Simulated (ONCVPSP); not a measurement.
# Pseudopotential generation for Co: ONCV, LDA (Perdew-Wang 92)

Do these settings give a usable potential? It is generated, then checked for transferability, scattering, ghosts and hardness.

Method: ONCVPSP 4.0.1.1 (patched build), LDA (Perdew-Wang 92), scalar-relativistic.

## (1) The design

Typed settings, in words:

| Item | Value |
| --- | --- |
| element | cobalt (Co, Z = 27) |
| type | optimised norm-conserving Vanderbilt (ONCV) |
| frozen core | [Ne] |
| valence charge | 17 |
| reference configuration | 3s2 3p6 3d7 4s1.75 (charge +0.25) |
| partial waves | 3s+4s: rc 1.10 bohr, ncon 3, nbas 7, qcut 10.7 1/bohr, 2 projectors; 3p: rc 0.70 bohr, ncon 4, nbas 8, qcut 13.2 1/bohr, 2 projectors, debl 3.2 Ha; 3d: rc 1.05 bohr, ncon 3, nbas 8, qcut 17 1/bohr, 1 projector |
| local potential | polynomial inside 0.60 bohr (lpopt 5, dvloc0 0 Ha) |
| core correction | Teter function, fcfact 5.75, rcfact 1.45 |

An earlier all-electron run gives the scale for the radii.

All-electron outer shells of the reference configuration (LDA (PZ), scalar-relativistic, ld1.x):

```
shell  level (eV)  outermost node (bohr)  outermost maximum (bohr)
   2p     -771.50                      –                      0.17
   3s     -103.94                   0.31                      0.67
   3p      -67.59                   0.28                      0.68
   3d      -10.52                      –                      0.66
   4s       -7.43                   0.96                      2.26
   4p       -2.83                   1.05                      3.05
```

## (2) The generation run

The input, Co.dat:

```
# ATOM AND REFERENCE CONFIGURATION
# atsym  z   nc   nv     iexc    psfile
  Co 27.00    3    4  -001012      upf
#
#   n    l    f
    1    0    2.00
    2    0    2.00
    2    1    6.00
    3    0    2.00
    3    1    6.00
    3    2    7.00
    4    0    1.75
#
# PSEUDOPOTENTIAL AND OPTIMIZATION
# lmax
    2
#
#   l,   rc,      ep,       ncon, nbas, qcut
    0    1.10    0.00    3    7   10.70
    1    0.70    0.00    4    8   13.20
    2    1.05    0.00    3    8   17.00
#
# LOCAL POTENTIAL
# lloc, lpopt,  rc(5),   dvloc0
    4    5    0.60    0.00
#
# VANDERBILT-KLEINMAN-BYLANDER PROJECTORs
# l, nproj, debl
    0    2    0.70
    1    2    3.20
    2    1    1.40
#
# MODEL CORE CHARGE
# icmod, fcfact, rcfact
    3    5.75    1.45
#
# LOG DERIVATIVE ANALYSIS
# epsh1, epsh2, depsh
   -5.00    5.00    0.04
#
# OUTPUT GRID
# rlmax, drl
    6.00    0.01
#
# TEST CONFIGURATIONS
# ncnf
    4
# nvcnf
#   n    l    f
    4
    3    0    2.00
    3    1    6.00
    3    2    7.00
    4    0    2.00
#
    4
    3    0    2.00
    3    1    6.00
    3    2    7.00
    4    0    1.00
#
    4
    3    0    2.00
    3    1    6.00
    3    2    7.00
    4    0    0.00
#
    5
    3    0    2.00
    3    1    6.00
    3    2    7.00
    4    0    1.00
    4    1    1.00
#
```

Run with:

```
oncvpsp.x < Co.dat > Co.out
```

Output in Co.out (without the consistency checks and plot data):

```text
ONCVPSP  (Optimized Norm-Conservinng Vanderbilt PSeudopotential)
scalar-relativistic version 4.0.1.1, modified

#   n    l    f        energy (Ha)
    1    0    2.00    -2.7851603E+02
    2    0    2.00    -3.3042198E+01
    2    1    6.00    -2.8351627E+01
    3    0    2.00    -3.8199090E+00
    3    1    6.00    -2.4839045E+00
    3    2    7.00    -3.8665112E-01
    4    0    1.75    -2.7285257E-01

Reference configufation results
  iterations    27
  all-electron total energy (Ha)   -1.39071751D+03

Begin loop to  construct optimized pseudo wave functions
and semi-local pseudopoentials for all angular momenta

Calculating optimized projector #   1

 for l=   0

    Fraction of norm inside rc  0.870293
    Optimizing pswf for qcut=  10.71 a_B^-1,  ecut=  57.31 Ha
    Residual kinetic energy error=  4.74D-06 Ha

    Energy error per electron        Cutoff
         Ha          eV             Ha
         0.01000     0.27211       31.95
         0.00100     0.02721       41.40
         0.00010     0.00272       48.56
         0.00001     0.00027       54.66

Calculating optimized projector #   2

 for l=   0

    Fraction of norm inside rc  0.031686
    Optimizing pswf for qcut=  10.71 a_B^-1,  ecut=  57.31 Ha
    Residual kinetic energy error=  1.33D-06 Ha

    Energy error per electron        Cutoff
         Ha          eV             Ha
         0.01000     0.27211       19.97
         0.00100     0.02721       34.77
         0.00010     0.00272       44.48
         0.00001     0.00027       51.82

   Wellstate for l =  1  n =  4
     eigenvalue =   0.7161
     asymptotic potential =   1.2161
     half-point radius =  2.0184

Calculating optimized projector #   1

 for l=   1

    Fraction of norm inside rc  0.397740
    Optimizing pswf for qcut=  13.22 a_B^-1,  ecut=  87.38 Ha
    Residual kinetic energy error=  1.86D-04 Ha

    Energy error per electron        Cutoff
         Ha          eV             Ha
         0.01000     0.27211       41.36
         0.00100     0.02721       73.06
         0.00010     0.00272       96.98
         0.00001     0.00027      321.57

Calculating optimized projector #   2

 for l=   1

    Fraction of norm inside rc  0.053370
    Optimizing pswf for qcut=  13.22 a_B^-1,  ecut=  87.38 Ha
    Residual kinetic energy error=  1.92D-04 Ha

    Energy error per electron        Cutoff
         Ha          eV             Ha
         0.01000     0.27211       23.41
         0.00100     0.02721       52.56
         0.00010     0.00272      209.98
         0.00001     0.00027      533.56

Calculating optimized projector #   1

 for l=   2

    Fraction of norm inside rc  0.597237
    Optimizing pswf for qcut=  17.01 a_B^-1,  ecut= 144.60 Ha
    Residual kinetic energy error=  8.55D-08 Ha

    Energy error per electron        Cutoff
         Ha          eV             Ha
         0.01000     0.27211       78.15
         0.00100     0.02721       95.63
         0.00010     0.00272      110.05
         0.00001     0.00027      121.95

Construct Vanderbilt / Kleinmman-Bylander projectors

B matrix Hermiticity error, ll=   0
   1   2    3.8475E-04

  Orthonormal projector coefficients  2.7162E+01  3.1643E+00

B matrix Hermiticity error, ll=   1
   1   2    4.8881E-04

  Orthonormal projector coefficients  2.1080E+01  7.4432E+00

Model core correction analysis
  based on d2Exc/dn_idn_j

d2excae - all-electron derivatives

   -4.105292D-02   -3.843295D-02   -2.868592D-02   -2.401964D-03
   -3.843308D-02   -3.690010D-02   -2.815157D-02   -2.922883D-03
   -2.868624D-02   -2.815178D-02   -2.557607D-02   -7.557009D-03
   -2.401954D-03   -2.922785D-03   -7.555211D-03   -3.147807D-02

d2excps - pseudofunction derivatives with no core correction

   -4.470504D-02   -4.133511D-02   -3.274780D-02   -2.727791D-03
   -4.133530D-02   -3.980237D-02   -3.206032D-02   -3.111097D-03
   -3.274816D-02   -3.206054D-02   -2.821205D-02   -7.788903D-03
   -2.727827D-03   -3.111007D-03   -7.787112D-03   -3.150250D-02

rms 2nd derivative error    2.616070E-03

rmatch, rhocmatch    0.3873   55.9686

Teter function model core charge with specified parameters

d2excps - pseudofunction derivatives with core correction

   -3.802669D-02   -3.690971D-02   -2.913950D-02   -2.267387D-03
   -3.690972D-02   -3.639667D-02   -2.921789D-02   -2.816540D-03
   -2.913970D-02   -2.921807D-02   -2.581463D-02   -7.548683D-03
   -2.267362D-03   -2.816437D-03   -7.546884D-03   -3.147032D-02

rms 2nd derivative error    1.026331E-03

Pseudoatom total energy -145.557407

Diagnostic tests using Vanderbilt-Kleinman-Bylander pseudopotentials
  1 or more projectors used as specified by nproj input data

   l    rcore       rmatch      e in        delta e   norm test  slope test

   0   1.1033030   1.1368017  -3.8199090   0.0000159   1.0001971   1.0002082
   0   1.1033030   1.1368017  -0.2728526   0.0000089   1.0000772   1.0000679

   1   0.7002422   0.7215031  -2.4839045  -0.0000438   1.0001945   1.0004268
   1   0.7002422   0.7215031   0.7160955   0.0001149   1.0005574   1.0005574

   2   1.0517462   1.0836795  -0.3866511  -0.0000017   1.0000020   1.0000030

 Testing for bound ghosts
   n   l    E NL Schr. Eq   E Basis Diag.   E Cutoff

   1   0       -3.819893       -3.819883    155.43
   2   0       -0.272844        0.026206    155.43

   2   1       -2.483948       -2.452545    614.17

   3   2       -0.386653       -0.368187    233.02

 Testing for highly-localized positive-energy ghosts
       l    <radius>/rc     E Basis Diag.   E Cutoff

       0        0.633013       13.255804    155.43  WARNING - GHOST(+)

Test configuration 0

   n   l     f        eae           eps        diff
   1   0  2.0000 -278.51603454
   2   0  2.0000  -33.04219789
   2   1  6.0000  -28.35162673
   3   0  2.0000   -3.81990898   -3.81989309    1.59D-05
   3   1  6.0000   -2.48390453   -2.48394836   -4.38D-05
   3   2  7.0000   -0.38665112   -0.38665284   -1.73D-06
   4   0  1.7500   -0.27285257   -0.27284371    8.87D-06

    Total energies and differences
      AE_ref= -1.39071751D+03  AE_tst= -1.39071751D+03  dif=  0.00D+00
      PS_ref= -1.45557407D+02  PS_tst= -1.45557407D+02  dif=  1.71D-13
      PSP excitation error= -1.71D-13

Test configuration 1

   n   l     f        eae           eps        diff
   1   0  2.0000 -278.43961764
   2   0  2.0000  -32.96719592
   2   1  6.0000  -28.27650171
   3   0  2.0000   -3.74375572   -3.74378925   -3.35D-05
   3   1  6.0000   -2.40765133   -2.40773229   -8.10D-05
   3   2  7.0000   -0.31094340   -0.31092907    1.43D-05
   4   0  2.0000   -0.20850416   -0.20850100    3.15D-06

    Total energies and differences
      AE_ref= -1.39071751D+03  AE_tst= -1.39077762D+03  dif= -6.01D-02
      PS_ref= -1.45557407D+02  PS_tst= -1.45617516D+02  dif= -6.01D-02
      PSP excitation error=  4.64D-06

Test configuration 2

   n   l     f        eae           eps        diff
   1   0  2.0000 -278.76873356
   2   0  2.0000  -33.28926021
   2   1  6.0000  -28.59917884
   3   0  2.0000   -4.07085381   -4.07067125    1.83D-04
   3   1  6.0000   -2.73511712   -2.73502331    9.38D-05
   3   2  7.0000   -0.63530746   -0.63537419   -6.67D-05
   4   0  1.0000   -0.48042691   -0.48038776    3.91D-05

    Total energies and differences
      AE_ref= -1.39071751D+03  AE_tst= -1.39043626D+03  dif=  2.81D-01
      PS_ref= -1.45557407D+02  PS_tst= -1.45276144D+02  dif=  2.81D-01
      PSP excitation error= -1.08D-05

Test configuration 3

   n   l     f        eae           eps        diff
   1   0  2.0000 -279.15070235
   2   0  2.0000  -33.66025973
   2   1  6.0000  -28.97112778
   3   0  2.0000   -4.44798890   -4.44755692    4.32D-04
   3   1  6.0000   -3.11245936   -3.11213283    3.27D-04
   3   2  7.0000   -1.00676468   -1.00697656   -2.12D-04

    Total energies and differences
      AE_ref= -1.39071751D+03  AE_tst= -1.38980865D+03  dif=  9.09D-01
      PS_ref= -1.45557407D+02  PS_tst= -1.44648551D+02  dif=  9.09D-01
      PSP excitation error=  8.26D-06

Test configuration 4

   n   l     f        eae           eps        diff
   1   0  2.0000 -278.50756606
   2   0  2.0000  -33.03167033
   2   1  6.0000  -28.34116530
   3   0  2.0000   -3.81151406   -3.81148772    2.63D-05
   3   1  6.0000   -2.47551982   -2.47554097   -2.12D-05
   3   2  7.0000   -0.37677260   -0.37681781   -4.52D-05
   4   0  1.0000   -0.25110689   -0.25109090    1.60D-05
   4   1  1.0000   -0.08291431   -0.08290822    6.09D-06

    Total energies and differences
      AE_ref= -1.39071751D+03  AE_tst= -1.39061493D+03  dif=  1.03D-01
      PS_ref= -1.45557407D+02  PS_tst= -1.45454814D+02  dif=  1.03D-01
      PSP excitation error= -4.56D-06
```

Run time: 5.1 s. Hardware: 1 thread of Neoverse-N1, shared host.

Partial waves on a coarse radial grid (AE all-electron, PS pseudo):

```tsv
r (bohr)	3d AE	3d PS	3p AE	3p PS
0.055	0.0197	0.0045	-0.3219	0.0185
0.110	0.1009	0.0338	-0.5994	0.0727
0.165	0.2290	0.1044	-0.5880	0.1603
0.220	0.3753	0.2205	-0.3682	0.2779
0.275	0.5181	0.3717	-0.0542	0.4190
0.330	0.6446	0.5382	0.2725	0.5738
0.385	0.7488	0.6974	0.5649	0.7305
0.440	0.8293	0.8299	0.8016	0.8777
0.495	0.8871	0.9245	0.9771	1.0045
0.550	0.9246	0.9790	1.0945	1.1014
0.605	0.9453	0.9997	1.1624	1.1632
0.660	0.9521	0.9960	1.1895	1.1893
0.715	0.9480	0.9776	1.1850	1.1848
0.770	0.9355	0.9524	1.1570	1.1568
0.825	0.9168	0.9247	1.1122	1.1120
0.880	0.8936	0.8964	1.0563	1.0561
0.935	0.8672	0.8679	0.9935	0.9933
0.990	0.8388	0.8388	0.9270	0.9269
1.045	0.8090	0.8090	0.8595	0.8594
1.100	0.7787	0.7787	0.7926	0.7925
1.155	0.7481	0.7481	0.7277	0.7276
1.210	0.7178	0.7178	0.6656	0.6655
1.265	0.6879	0.6879	0.6068	0.6067
1.320	0.6586	0.6586	0.5517	0.5516
1.375	0.6301	0.6301	0.5003	0.5002
1.430	0.6025	0.6025	0.4528	0.4528
```

Densities times 4π (e/bohr³); a dash where the program caps the true core:

```tsv
r (bohr)	pseudo valence	true core	model core
0.055	8.245	–	312.1
0.165	16.61	–	244.4
0.275	35.75	307.6	148
0.385	54.16	58.19	67.4
0.495	58.33	9.81	21.82
0.605	49.07	1.589	4.49
0.715	35.32	0.2517	0.4276
0.825	23.47	0.03981	0.002166
0.935	15.05	0.006299	0.006784
1.045	9.528	0.001002	0.001386
1.155	6.053	0.000162	8.932e-05
1.265	3.908	2.621e-05	0.0002596
1.375	2.589	4.33e-06	1.084e-05
```

## (3) The configuration tests of the same run

The tests as a table, with energies relative to 3s2 3p6 3d7 4s1.75.

```csv
valence configuration,charge,ΔE all-electron (eV),error AE − PS (meV)
3s2 3p6 3d7 4s2,0,-1.636,+0.1
3s2 3p6 3d7 4s1,+1,7.653,-0.3
3s2 3p6 3d7 4s0,+2,24.731,+0.2
3s2 3p6 3d7 4s1 4p1,0,2.792,-0.1
```

## (4) Scattering by logarithmic derivatives

Taken from the files of the generation run. The phase is arctan(r·R′/R) of the radial function R, unwrapped, with energies in Ha. A pole is an energy at which the radial function vanishes at the test radius. The pseudo phase is shifted by a multiple of π to meet the all-electron one at the reference energy. Levels narrower than the energy grid can be missing from the poles. The last column is the largest difference on the grid between −0.5 and +0.5 Ha.

```tsv
channel	radius (bohr)	reference (Ha)	poles AE	poles PS	window around the reference with phases within 0.05 rad (Ha)	largest difference near zero (rad)
s	1.12	-0.27	-2.21	-2.21	the whole range	0.000
p	0.71	-2.48	none	none	the whole range	0.000
d	1.06	-0.39	1.69	1.73	below 4.7	0.001
```

Phases (rad) along the scan:

```tsv
E (Ha)	d AE	d PS	p AE	p PS
-4.96	1.099	1.101	-0.264	-0.264
-4.48	1.053	1.055	-0.402	-0.402
-4.00	0.993	0.995	-0.531	-0.531
-3.52	0.911	0.914	-0.649	-0.649
-3.04	0.795	0.799	-0.754	-0.754
-2.56	0.620	0.625	-0.846	-0.846
-2.08	0.346	0.351	-0.927	-0.927
-1.60	-0.061	-0.058	-0.997	-0.997
-1.12	-0.529	-0.528	-1.058	-1.058
-0.64	-0.904	-0.904	-1.112	-1.112
-0.16	-1.151	-1.151	-1.159	-1.159
0.32	-1.313	-1.312	-1.200	-1.200
0.80	-1.426	-1.424	-1.237	-1.237
1.28	-1.511	-1.508	-1.270	-1.270
1.76	-1.580	-1.575	-1.300	-1.300
2.24	-1.640	-1.632	-1.327	-1.327
2.72	-1.696	-1.685	-1.351	-1.351
3.20	-1.751	-1.736	-1.373	-1.373
3.68	-1.810	-1.788	-1.394	-1.394
4.16	-1.876	-1.844	-1.413	-1.413
4.64	-1.955	-1.908	-1.431	-1.431
```

## (5) Plane-wave cutoff and ghosts

From the same output: the cutoffs (Ha) at which the residual kinetic energy of the hardest occupied pseudo-wave falls to 1 and 0.1 mHa per electron are 96 Ha and 110 Ha.

The program's own ghost test: no bound ghost flagged; GHOST(+) flagged for s at 360.7 eV.

Cutoff (Ha) at which the first wave of each channel reaches a given error (Ha per electron):

```tsv
error	s	p	d
1.0e-02	32.0	41.4	78.2
3.2e-03	37.0	61.8	87.3
1.0e-03	41.4	73.1	95.6
3.2e-04	45.3	82.7	103.0
1.0e-04	48.6	97.0	110.0
3.2e-05	51.9	194.5	116.0
1.0e-05	54.7	321.6	122.0
```

## (6) Results

| quantity | value |
| --- | --- |
| cutoffs for 1 and 0.1 mHa per electron, occupied waves | 96 Ha and 110 Ha |
| bound ghosts | none found |
| GHOST(+) flags | s at 361 eV |
| largest test error (AE − PS) | -0.3 meV, for 3s2 3p6 3d7 4s1 |
| largest phase difference near zero energy, channels read | 0.001 rad |
| rms error of d²Exc/dn², without and with the model core | 2.62 and 1.03 mHa |

**Reading.** By total energies transferability is very good: the largest error is 0.3 meV on 7.7 eV, for 3s2 3p6 3d7 4s1. It counts as very hard, with 96 Ha needed at the looser tolerance. At the looser tolerance the 3d wave is the slowest; 3p needs 73 Ha. No bound ghost shows below the valence levels. Near zero energy the phases of the channels with partial waves agree within 0.001 rad. The program also flags highly localised states, GHOST(+) (s). All of this concerns the isolated atom, not yet a solid.
